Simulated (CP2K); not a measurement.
# GaSiH4SeF (SMILES F[SiH2][GaH][SeH]) at IPEA1-xTB

Aim: the energy change on altering one bond length of GaSiH4SeF at IPEA1-xTB, from 2 runs. 

The results are computed with CP2K 2026.2.

1 further run of the same task is left out (set aside as unsound or not needed).

### Step 1. The system as given

GaSiH4SeF has 8 atoms, charge 0, and is taken as a singlet. SMILES: `F[SiH2][GaH][SeH]`. The shape comes from GFN2-xTB, which is rough for such elements, and wasn't checked as a minimum. This is one conformer, not always the lowest.

Bond lengths: F1–Si2 1.627 Å, Si2–Ga3 2.411 Å, Ga3–Se4 2.371 Å, Si2–H5 1.469 Å, Si2–H6 1.465 Å, Ga3–H7 1.635 Å, Se4–H8 1.440 Å. Angles: F1–Si2–Ga3 98.4°, Si2–Ga3–Se4 130.7°, F1–Si2–H5 103.0°, F1–Si2–H6 102.7°, Ga3–Si2–H5 117.5°, Ga3–Si2–H6 119.4°, Si2–Ga3–H7 122.1°, Se4–Ga3–H7 107.1°, Ga3–Se4–H8 90.5°, H5–Si2–H6 111.9°.

### Step 2. A single-point energy at IPEA1-xTB

mol.inp reads:

```
&GLOBAL
 PROJECT mol
 RUN_TYPE ENERGY
 PRINT_LEVEL MEDIUM
&END GLOBAL

&FORCE_EVAL
 METHOD QUICKSTEP
 &DFT
  CHARGE 0
  MULTIPLICITY 1
  &QS
   METHOD XTB
   EPS_DEFAULT 1.0E-10
   &XTB
    GFN_TYPE TBLITE
    &TBLITE
     METHOD IPEA1
    &END TBLITE
    CHECK_ATOMIC_CHARGES F
   &END XTB
  &END QS
  &POISSON
   PERIODIC NONE
   POISSON_SOLVER ANALYTIC
  &END POISSON
  &SCF
   SCF_GUESS ATOMIC
   EPS_SCF 1.0E-06
   MAX_SCF 150
   ADDED_MOS 4
   &DIAGONALIZATION
    ALGORITHM STANDARD
   &END DIAGONALIZATION
   &MIXING
    METHOD DIRECT_P_MIXING
    ALPHA 0.4
   &END MIXING
  &END SCF
  &PRINT
   &MOMENTS
    PERIODIC F
    REFERENCE COM
    MAX_MOMENT 1
   &END MOMENTS
   &MO ON
    ENERGIES T
    OCCUPATION_NUMBERS T
    NDIGITS 6
    &EACH
     QS_SCF 0
    &END EACH
    ADD_LAST NUMERIC
   &END MO
   &HIRSHFELD OFF
   &END HIRSHFELD
  &END PRINT
 &END DFT
 &SUBSYS
  &CELL
   ABC [angstrom] 14.2 15.5 12.6
   PERIODIC NONE
  &END CELL
  &COORD
   F     -1.167480     1.944130    -0.739630
   Si    -0.713740     1.314300     0.690270
   Ga     0.571870    -0.549480    -0.137190
   Se    -0.123400    -2.640230    -1.011960
   H     -1.996080     1.016250     1.342430
   H     -0.022440     2.436050     1.330750
   H      2.202430    -0.500430    -0.246010
   H      1.248860    -3.020580    -1.228650
  &END COORD
  &TOPOLOGY
   &CENTER_COORDINATES
   &END CENTER_COORDINATES
  &END TOPOLOGY
 &END SUBSYS
&END FORCE_EVAL
```

Launch:

```sh
$ OMP_NUM_THREADS=1 cp2k.psmp -i mol.inp > mol.out 2>&1
```

Output:

```text
CP2K| version string:                                       CP2K version 2026.2
[...]
 GLOBAL| Method name                                                        CP2K
[...]
 GLOBAL| Run type                                                         ENERGY
[...]
                             - Atoms:                                          8
[...]
                             - Spherical basis functions:                     40
[...]
 Number of electrons:                                                         24
[...]
  *** SCF run converged in    13 steps ***
[...]
  Fermi energy:                                                -0.31261578204102
[...]
 TB_DIPOLE| Moment [Debye]          0.17945899      -0.07660347       1.13756675
 TB_DIPOLE| Derivative [a.u.]       0.00000000       0.00000000       0.00000000
[...]
 ENERGY| Total FORCE_EVAL ( QS ) energy [hartree]            -14.656007366977089
[...]
```

Wall time 1.8 s (1 thread of Intel Xeon Platinum 8259CL at 2.50GHz (Skylake/Cascade Lake), shared host); peak memory 0.19 GiB.

### Step 3. The distorted shape at the same level

gas.inp reads:

```
&GLOBAL
    PROJECT gas
    RUN_TYPE ENERGY
    PRINT_LEVEL MEDIUM
&END GLOBAL

&FORCE_EVAL
    METHOD QUICKSTEP
    &DFT
        CHARGE 0
        MULTIPLICITY 1
        &QS
            METHOD XTB
            EPS_DEFAULT 1.0E-10
            &XTB
                GFN_TYPE TBLITE
                &TBLITE
                    METHOD IPEA1
                &END TBLITE
                CHECK_ATOMIC_CHARGES F
            &END XTB
        &END QS
        &POISSON
            PERIODIC NONE
            POISSON_SOLVER ANALYTIC
        &END POISSON
        &SCF
            SCF_GUESS ATOMIC
            EPS_SCF 1.0E-06
            MAX_SCF 150
            ADDED_MOS 4
            &DIAGONALIZATION
                ALGORITHM STANDARD
            &END DIAGONALIZATION
            &MIXING
                METHOD DIRECT_P_MIXING
                ALPHA 0.4
            &END MIXING
        &END SCF
        &PRINT
            &MOMENTS
                PERIODIC F
                REFERENCE COM
                MAX_MOMENT 1
            &END MOMENTS
            &MO ON
                ENERGIES T
                OCCUPATION_NUMBERS T
                NDIGITS 6
                &EACH
                    QS_SCF 0
                &END EACH
                ADD_LAST NUMERIC
            &END MO
            &HIRSHFELD OFF
            &END HIRSHFELD
        &END PRINT
    &END DFT
    &SUBSYS
        &CELL
            ABC [angstrom] 14.2 15.8 12.8
            PERIODIC NONE
        &END CELL
        &COORD
            F     -1.409413     1.551553    -0.963778
            Si    -0.955673     0.921723     0.466122
            Ga     0.329937    -0.942057    -0.361338
            Se    -0.365333    -3.032807    -1.236108
            H     -2.238013     0.623673     1.118282
            H     -0.022440     2.436050     1.330750
            H      1.960497    -0.893007    -0.470158
            H      1.006927    -3.413157    -1.452798
        &END COORD
        &TOPOLOGY
            &CENTER_COORDINATES
            &END CENTER_COORDINATES
        &END TOPOLOGY
    &END SUBSYS
&END FORCE_EVAL
```

Launch:

```sh
$ OMP_NUM_THREADS=1 cp2k.psmp -i gas.inp > gas.out 2>&1
```

Output:

```text
CP2K| version string:                                       CP2K version 2026.2
[...]
 GLOBAL| Method name                                                        CP2K
[...]
 GLOBAL| Run type                                                         ENERGY
[...]
                             - Atoms:                                          8
[...]
                             - Spherical basis functions:                     40
[...]
 Number of electrons:                                                         24
[...]
  *** SCF run converged in    12 steps ***
[...]
  Fermi energy:                                                -0.31292808273537
[...]
 TB_DIPOLE| Moment [Debye]         -0.05189199      -0.24368165       1.04634338
 TB_DIPOLE| Derivative [a.u.]       0.00000000       0.00000000       0.00000000
[...]
 ENERGY| Total FORCE_EVAL ( QS ) energy [hartree]            -14.597189015779161
[...]
```

Run time: 1.4 s. Hardware: 1 thread of Intel Xeon Platinum 8259CL at 2.50GHz (Skylake/Cascade Lake), shared host; peak memory 0.19 GiB.

### Step 4. Summary of results

At IPEA1-xTB:

| quantity | value |
| --- | --- |
| first shape: total energy | -14.65601 Eh |
| first shape: dipole moment (from atomic charges alone) | 1.15 D |
| first shape: HOMO energy | -11.76 eV |
| first shape: LUMO energy | -7.61 eV |
| first shape: HOMO–LUMO gap | 4.15 eV |
| distorted shape: total energy | -14.59719 Eh |
| distorted shape: dipole moment (from atomic charges alone) | 1.08 D |
| distorted shape: HOMO energy | -11.68 eV |
| distorted shape: LUMO energy | -7.62 eV |
| distorted shape: HOMO–LUMO gap | 4.06 eV |
| energy change with the Si2–H6 bond stretched from 1.465 to 1.978 Å | 1.601 eV |

What this shows: With the Si2–H6 bond stretched from 1.465 to 1.978 Å the energy rises by 1.60 eV (154 kJ/mol). The first shape isn't relaxed at this level, so the change isn't measured from a minimum. The dipole (first shape) comes from point charges on the atoms alone, without atomic dipoles, so it is partial. The dipole (distorted shape) comes from point charges on the atoms alone, without atomic dipoles, so it is partial.
